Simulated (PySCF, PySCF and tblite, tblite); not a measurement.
**C₅H₉F₃: conformers and averaged spectra**

Aim: find the conformers of C₅H₉F₃ (`CCCCC(F)(F)F`), weigh them, and average their properties.

Computed with tblite 0.8.0 (tight binding) and PySCF 2.14.0 (DFT, with response routines of our own); each step states its level. Atoms count from 0 throughout.

## Step 1: The starting structure

17 atoms, charge 0, multiplicity 1; geometry from: MMFF94s geometry.

Bonds of the start (Å): C0–C1 1.50, C0–H10 1.10, C0–H8 1.09, C0–H9 1.11, C1–C2 1.54, C1–H11 1.10, C1–H12 1.10, C2–C3 1.51, C2–H13 1.10, C2–H14 1.11, C3–C4 1.51, C3–H15 1.11, C3–H16 1.10, C4–F5 1.36, C4–F6 1.36, C4–F7 1.35.

## Step 2: GFN2-xTB relaxation, conformer 1

What the job is given:

```
{"job": {"xc": "GFN2-xTB", "basis": "xTB", "kind": "relax"}, "charge": 0, "multiplicity": 1}
C     -2.422800     0.188200    -0.949400
C     -1.364200    -0.139900     0.066300
C      0.052300     0.099800    -0.475800
C      1.116600    -0.227600     0.545700
C      2.510500     0.004100     0.024800
F      2.753300    -0.754900    -1.073200
F      2.690600     1.301900    -0.330500
F      3.444800    -0.297000     0.955500
H     -2.316200    -0.427100    -1.846300
H     -3.430200     0.005400    -0.526200
H     -2.379700     1.242100    -1.244900
H     -1.521200     0.460900     0.975800
H     -1.467300    -1.193200     0.383200
H      0.197800    -0.504800    -1.382500
H      0.135100     1.162800    -0.777000
H      0.967300     0.373300     1.466900
H      1.026300    -1.282100     0.857400
```

The run is started by

```
OMP_NUM_THREADS=1 python ens_run.py task.json out
```

The driver reads the study from task.json and runs its stages one after another.

The program printed:

```text
step      E/eV     max force
  0    -803.12428    1.149
  1    -803.17629    0.373
  2    -803.18609    0.258
  3    -803.19206    0.081
  4    -803.19264    0.057
  5    -803.19330    0.057
  6    -803.19355    0.049
  7    -803.19373    0.029
  8    -803.19373    0.029
  9    -803.19378    0.022
 10    -803.19388    0.017
 11    -803.19391    0.018
 12    -803.19398    0.019
 13    -803.19402    0.016
 14    -803.19407    0.018
 15    -803.19410    0.013
 16    -803.19413    0.012
 17    -803.19414    0.011
 18    -803.19416    0.011
 19    -803.19418    0.011
 20    -803.19420    0.012
 21    -803.19421    0.010
 22    -803.19422    0.011
 23    -803.19423    0.010
 24    -803.19425    0.008
 25    -803.19426    0.011
 26    -803.19428    0.011
 27    -803.19430    0.011
 28    -803.19432    0.011
 29    -803.19433    0.010
 30    -803.19435    0.009
 31    -803.19436    0.007
 32    -803.19436    0.005
 33    -803.19437    0.005
 34    -803.19437    0.005
 35    -803.19437    0.004
```

Gain 0.070 eV; displacement 0.02 Å root mean square.

GFN2-xTB relaxation, conformer 2:

What the job is given:

```
{"job": {"xc": "GFN2-xTB", "basis": "xTB", "kind": "relax"}, "charge": 0, "multiplicity": 1}
C      2.154400    -0.119100    -0.601600
C      1.382400    -0.011700     0.704000
C     -0.033700     0.501000     0.559300
C     -0.950400    -0.436700    -0.237600
C     -2.379600     0.052800    -0.267100
F     -2.463400     1.264100    -0.869600
F     -3.155000    -0.795500    -0.981300
F     -2.897100     0.164600     0.968900
H      3.191400    -0.402900    -0.411700
H      1.706400    -0.875200    -1.254300
H      2.143100     0.840900    -1.130200
H      1.372000    -0.999800     1.205600
H      1.927600     0.665300     1.389000
H     -0.459000     0.656300     1.555100
H     -0.027100     1.496000     0.071300
H     -0.588000    -0.552300    -1.243700
H     -0.930900    -1.435800     0.233400
```

The program printed:

```text
step      E/eV     max force
  0    -803.12128    1.015
  1    -803.16286    0.355
  2    -803.17284    0.223
  3    -803.17836    0.074
  4    -803.17883    0.053
  5    -803.17923    0.045
  6    -803.17943    0.035
  7    -803.17943    0.035
  8    -803.17951    0.027
  9    -803.17958    0.022
 10    -803.17966    0.026
 11    -803.17972    0.022
 12    -803.17977    0.019
 13    -803.17982    0.016
 14    -803.17986    0.018
 15    -803.17990    0.017
 16    -803.17993    0.015
 17    -803.17997    0.015
 18    -803.18001    0.017
 19    -803.18003    0.011
 20    -803.18004    0.006
 21    -803.18005    0.005
 22    -803.18006    0.007
 23    -803.18006    0.008
 24    -803.18007    0.005
 25    -803.18007    0.004
 26    -803.18008    0.004
 27    -803.18008    0.004
 28    -803.18008    0.004
```

The energy fell by 0.059 eV, and the atoms moved 0.02 Å (root mean square).

## Step 3: GFN2-xTB relaxation, conformer 3

What the job is given:

```
{"job": {"xc": "GFN2-xTB", "basis": "xTB", "kind": "relax"}, "charge": 0, "multiplicity": 1}
C     -1.928300     0.089100     0.481700
C     -0.931700     0.936700    -0.292600
C      0.083000     0.099200    -1.086800
C      0.932800    -0.874400    -0.301800
C      1.826400    -0.236300     0.750900
F      2.608900     0.713000     0.189500
F      1.118600     0.337900     1.735100
F      2.643800    -1.156000     1.309700
H     -2.457400    -0.600100    -0.185200
H     -1.460700    -0.492600     1.277800
H     -2.685300     0.737700     0.953700
H     -1.476000     1.579300    -0.976100
H     -0.406400     1.599600     0.419500
H     -0.471000    -0.463300    -1.856600
H      0.729800     0.798700    -1.633000
H      0.297000    -1.631800     0.202600
H      1.569600    -1.424700    -0.998300
```

The program printed:

```text
step      E/eV     max force
  0    -803.08055    1.078
  1    -803.12423    0.366
  2    -803.13400    0.255
  3    -803.13879    0.081
  4    -803.13938    0.061
  5    -803.14020    0.074
  6    -803.14079    0.083
  7    -803.14139    0.066
  8    -803.14180    0.059
  9    -803.14217    0.052
 10    -803.14251    0.054
 11    -803.14288    0.054
 12    -803.14329    0.053
 13    -803.14376    0.064
 14    -803.14425    0.075
 15    -803.14468    0.053
 16    -803.14502    0.045
 17    -803.14534    0.047
 18    -803.14572    0.058
 19    -803.14609    0.049
 20    -803.14640    0.037
 21    -803.14640    0.037
 22    -803.14653    0.034
 23    -803.14683    0.029
 24    -803.14691    0.032
 25    -803.14708    0.023
 26    -803.14718    0.022
 27    -803.14731    0.022
 28    -803.14741    0.024
 29    -803.14751    0.022
 30    -803.14759    0.025
 31    -803.14768    0.026
 32    -803.14775    0.018
 33    -803.14782    0.022
 34    -803.14790    0.024
 35    -803.14800    0.036
 36    -803.14810    0.033
 37    -803.14819    0.020
 38    -803.14827    0.022
 39    -803.14836    0.027
 40    -803.14848    0.039
 41    -803.14862    0.034
 42    -803.14875    0.024
 43    -803.14884    0.027
 44    -803.14892    0.024
 45    -803.14898    0.022
 46    -803.14903    0.017
 47    -803.14908    0.019
 48    -803.14913    0.019
 49    -803.14919    0.024
 50    -803.14924    0.016
 51    -803.14927    0.012
 52    -803.14928    0.012
 53    -803.14930    0.012
 54    -803.14933    0.014
 55    -803.14935    0.010
 56    -803.14936    0.007
 57    -803.14936    0.007
 58    -803.14937    0.008
 59    -803.14938    0.009
 60    -803.14940    0.009
 61    -803.14941    0.007
 62    -803.14942    0.006
 63    -803.14943    0.007
 64    -803.14944    0.006
 65    -803.14944    0.006
 66    -803.14945    0.005
 67    -803.14945    0.005
 68    -803.14946    0.007
 69    -803.14947    0.007
 70    -803.14948    0.010
 71    -803.14950    0.012
 72    -803.14952    0.011
 73    -803.14954    0.011
 74    -803.14956    0.011
 75    -803.14958    0.012
 76    -803.14961    0.012
 77    -803.14963    0.012
 78    -803.14964    0.007
 79    -803.14965    0.006
 80    -803.14965    0.005
 81    -803.14966    0.004
```

The energy fell by 0.069 eV, and the atoms moved 0.08 Å (root mean square).

**GFN2-xTB relaxation, conformer 4**

What the job is given:

```
{"job": {"xc": "GFN2-xTB", "basis": "xTB", "kind": "relax"}, "charge": 0, "multiplicity": 1}
C      1.581700     1.176300    -0.225500
C      1.295500    -0.313400    -0.197900
C     -0.013300    -0.704000    -0.853400
C     -1.191100    -0.931100     0.096900
C     -1.620700     0.267500     0.916000
F     -1.882900     1.326000     0.108700
F     -2.748900    -0.004200     1.595200
F     -0.676100     0.639200     1.811000
H      2.535100     1.395400     0.260500
H      1.625600     1.537500    -1.252900
H      0.793800     1.748200     0.288400
H      2.114100    -0.816600    -0.724900
H      1.334500    -0.683300     0.853600
H     -0.301600     0.041800    -1.614500
H      0.133600    -1.632200    -1.398400
H     -2.051700    -1.284700    -0.469700
H     -0.934500    -1.750100     0.796800
```

The program printed:

```text
step      E/eV     max force
  0    -803.01080    1.034
  1    -803.05775    0.440
  2    -803.07002    0.225
  3    -803.07693    0.133
  4    -803.07843    0.085
  5    -803.07978    0.083
  6    -803.08055    0.064
  7    -803.08115    0.063
  8    -803.08153    0.053
  9    -803.08193    0.056
 10    -803.08235    0.053
 11    -803.08278    0.063
 12    -803.08315    0.060
 13    -803.08351    0.054
 14    -803.08388    0.056
 15    -803.08428    0.068
 16    -803.08471    0.073
 17    -803.08518    0.059
 18    -803.08571    0.055
 19    -803.08618    0.055
 20    -803.08649    0.029
 21    -803.08649    0.029
 22    -803.08659    0.026
 23    -803.08679    0.026
 24    -803.08685    0.026
 25    -803.08696    0.021
 26    -803.08702    0.020
 27    -803.08709    0.019
 28    -803.08714    0.015
 29    -803.08718    0.017
 30    -803.08721    0.015
 31    -803.08724    0.014
 32    -803.08727    0.016
 33    -803.08730    0.015
 34    -803.08732    0.013
 35    -803.08735    0.016
 36    -803.08737    0.014
 37    -803.08739    0.010
 38    -803.08741    0.010
 39    -803.08742    0.011
 40    -803.08744    0.013
 41    -803.08746    0.012
 42    -803.08747    0.008
 43    -803.08749    0.008
 44    -803.08750    0.008
 45    -803.08751    0.009
 46    -803.08753    0.009
 47    -803.08754    0.009
 48    -803.08755    0.010
 49    -803.08757    0.011
 50    -803.08759    0.011
 51    -803.08760    0.008
 52    -803.08761    0.005
 53    -803.08762    0.005
 54    -803.08762    0.004
 55    -803.08762    0.004
 56    -803.08763    0.004
```

Relaxing gained 0.077 eV and moved the atoms by 0.06 Å on average (rms).

## Step 4: DFT optimisation, start 1: PBE0-D3(BJ)/def2-SVP

What the job is given:

```
{"job": {"kind": "geom", "xc": "PBE0", "basis": "def2-SVP", "d3": "d3bj", "grid": 1, "maxiter": 40}, "charge": 0, "multiplicity": 1}
C     -2.435590     0.192264    -0.956772
C     -1.370656    -0.144927     0.079172
C      0.033913     0.100702    -0.466869
C      1.105338    -0.237902     0.570062
C      2.494442     0.006398     0.022092
F      2.758792    -0.735769    -1.064320
F      2.692221     1.284673    -0.335338
F      3.450481    -0.286233     0.920626
H     -2.309667    -0.419938    -1.846680
H     -3.429183     0.012658    -0.554177
H     -2.366770     1.237630    -1.248419
H     -1.524251     0.466300     0.971025
H     -1.467353    -1.192379     0.372567
H      0.190090    -0.510777    -1.358166
H      0.132775     1.148753    -0.757573
H      0.990979     0.379483     1.463052
H      1.047441    -1.288906     0.859495
```

The program printed:

```text
step      E/eV     max force
  0    -13459.52343   1.0709
  1    -13459.56816   0.2725
  2    -13459.57024   0.0705
  3    -13459.57042   0.0824
  4    -13459.57060   0.0238
```

It took 47 s on 1 thread of Arm Neoverse V2, shared host; peak memory 0.6 GiB.

The energy fell by 0.047 eV, and the atoms moved 0.04 Å (root mean square).

## Step 5: DFT optimisation, start 2: PBE0-D3(BJ)/def2-SVP

What the job is given:

```
{"job": {"kind": "geom", "xc": "PBE0", "basis": "def2-SVP", "d3": "d3bj", "grid": 1, "maxiter": 40}, "charge": 0, "multiplicity": 1}
C      2.144698    -0.116180    -0.600448
C      1.390683    -0.016403     0.720445
C     -0.035436     0.509367     0.560437
C     -0.928057    -0.450698    -0.227974
C     -2.355358     0.048719    -0.271385
F     -2.463387     1.253540    -0.852901
F     -3.158114    -0.777720    -0.964411
F     -2.901444     0.166884     0.949022
H      3.180539    -0.392178    -0.419859
H      1.706221    -0.869409    -1.249748
H      2.131658     0.839553    -1.119274
H      1.363783    -0.996607     1.200812
H      1.928845     0.662397     1.384613
H     -0.471207     0.660037     1.550513
H     -0.012312     1.475851     0.052796
H     -0.589048    -0.546676    -1.260026
H     -0.939060    -1.438445     0.236779
```

The program printed:

```text
step      E/eV     max force
  0    -13459.50621   1.0593
  1    -13459.55082   0.2758
  2    -13459.55299   0.0638
  3    -13459.55312   0.0736
  4    -13459.55332   0.0207
```

It took 48 s on 1 thread of Arm Neoverse V2, shared host; peak memory 0.61 GiB.

Gain 0.047 eV; displacement 0.04 Å root mean square.

## Step 6: DFT optimisation, start 3: PBE0-D3(BJ)/def2-SVP

What the job is given:

```
{"job": {"kind": "geom", "xc": "PBE0", "basis": "def2-SVP", "d3": "d3bj", "grid": 1, "maxiter": 40}, "charge": 0, "multiplicity": 1}
C     -1.955702     0.092784     0.454595
C     -0.913634     0.934254    -0.273337
C      0.071932     0.098807    -1.092667
C      0.901261    -0.896398    -0.276322
C      1.828353    -0.229027     0.719981
F      2.506715     0.803040     0.196380
F      1.197766     0.242312     1.806243
F      2.753858    -1.092554     1.179477
H     -2.442702    -0.594564    -0.234207
H     -1.506554    -0.479089     1.262319
H     -2.715384     0.737345     0.888845
H     -1.421976     1.612170    -0.962148
H     -0.374427     1.548954     0.448098
H     -0.482406    -0.472449    -1.840031
H      0.751670     0.769629    -1.622250
H      0.260424    -1.580303     0.281170
H      1.533808    -1.482883    -0.946055
```

The program printed:

```text
step      E/eV     max force
  0    -13459.50180   0.8551
  1    -13459.54719   0.2756
  2    -13459.54503   0.2895
  3    -13459.55111   0.0609
  4    -13459.55170   0.0357
  5    -13459.55171   0.0083
```

Wall time 58 s (1 thread of Arm Neoverse V2, shared host); peak memory 0.62 GiB.

The energy fell by 0.050 eV, and the atoms moved 0.06 Å (root mean square).

## Step 7: DFT optimisation, start 4: PBE0-D3(BJ)/def2-SVP

What the job is given:

```
{"job": {"kind": "geom", "xc": "PBE0", "basis": "def2-SVP", "d3": "d3bj", "grid": 1, "maxiter": 40}, "charge": 0, "multiplicity": 1}
C      1.581159     1.179173    -0.232973
C      1.309960    -0.321106    -0.205936
C     -0.024117    -0.701584    -0.866245
C     -1.167201    -0.966743     0.117934
C     -1.616741     0.254486     0.894542
F     -1.801526     1.334106     0.121025
F     -2.793956     0.029480     1.509619
F     -0.763512     0.617448     1.863195
H      2.531852     1.395716     0.247953
H      1.627531     1.537119    -1.259231
H      0.806882     1.733786     0.287895
H      2.121564    -0.825559    -0.733625
H      1.325558    -0.673977     0.826544
H     -0.325131     0.085798    -1.559489
H      0.104430    -1.617052    -1.445800
H     -2.044609    -1.325082    -0.425308
H     -0.879141    -1.723978     0.849988
```

The program printed:

```text
step      E/eV     max force
  0    -13459.41372   0.8651
  1    -13459.46378   0.2893
  2    -13459.46712   0.0800
  3    -13459.46815   0.0710
  4    -13459.46844   0.0464
  5    -13459.46845   0.0569
  6    -13459.46847   0.0165
```

Run time: 67 s. Hardware: 1 thread of Arm Neoverse V2, shared host; peak memory 0.63 GiB.

The energy fell by 0.055 eV, and the atoms moved 0.09 Å (root mean square).

## Step 8: DFT optimisation, start 5: PBE0-D3(BJ)/def2-SVP

What the job is given:

```
{"job": {"kind": "geom", "xc": "PBE0", "basis": "def2-SVP", "d3": "d3bj", "grid": 1, "maxiter": 40}, "charge": 0, "multiplicity": 1}
C     -2.329695     0.615241     0.227579
C     -0.955144     0.442859    -0.401453
C     -0.133970    -0.614764     0.335927
C      1.199188    -0.945952    -0.339222
C      2.196330     0.193732    -0.350361
F      3.381295    -0.227592    -0.848473
F      1.781200     1.221582    -1.118125
F      2.421831     0.662978     0.894868
H     -2.898835    -0.319111     0.190108
H     -2.245805     0.925459     1.274050
H     -2.898711     1.380656    -0.309392
H     -1.074361     0.158383    -1.453107
H     -0.440007     1.408573    -0.378281
H      0.046617    -0.288721     1.367493
H     -0.719691    -1.540602     0.398604
H      1.650408    -1.793050     0.191164
H      1.019350    -1.279669    -1.367717
```

The program printed:

```text
step      E/eV     max force
  0    -13459.50167   0.7438
  1    -13459.55118   0.2322
  2    -13459.55405   0.0623
  3    -13459.55421   0.0266
  4    -13459.55395   0.0245
```

It took 47 s on 1 thread of Arm Neoverse V2, shared host; peak memory 0.61 GiB.

Gain 0.052 eV; displacement 0.09 Å root mean square.

[end of part 1 of 4]
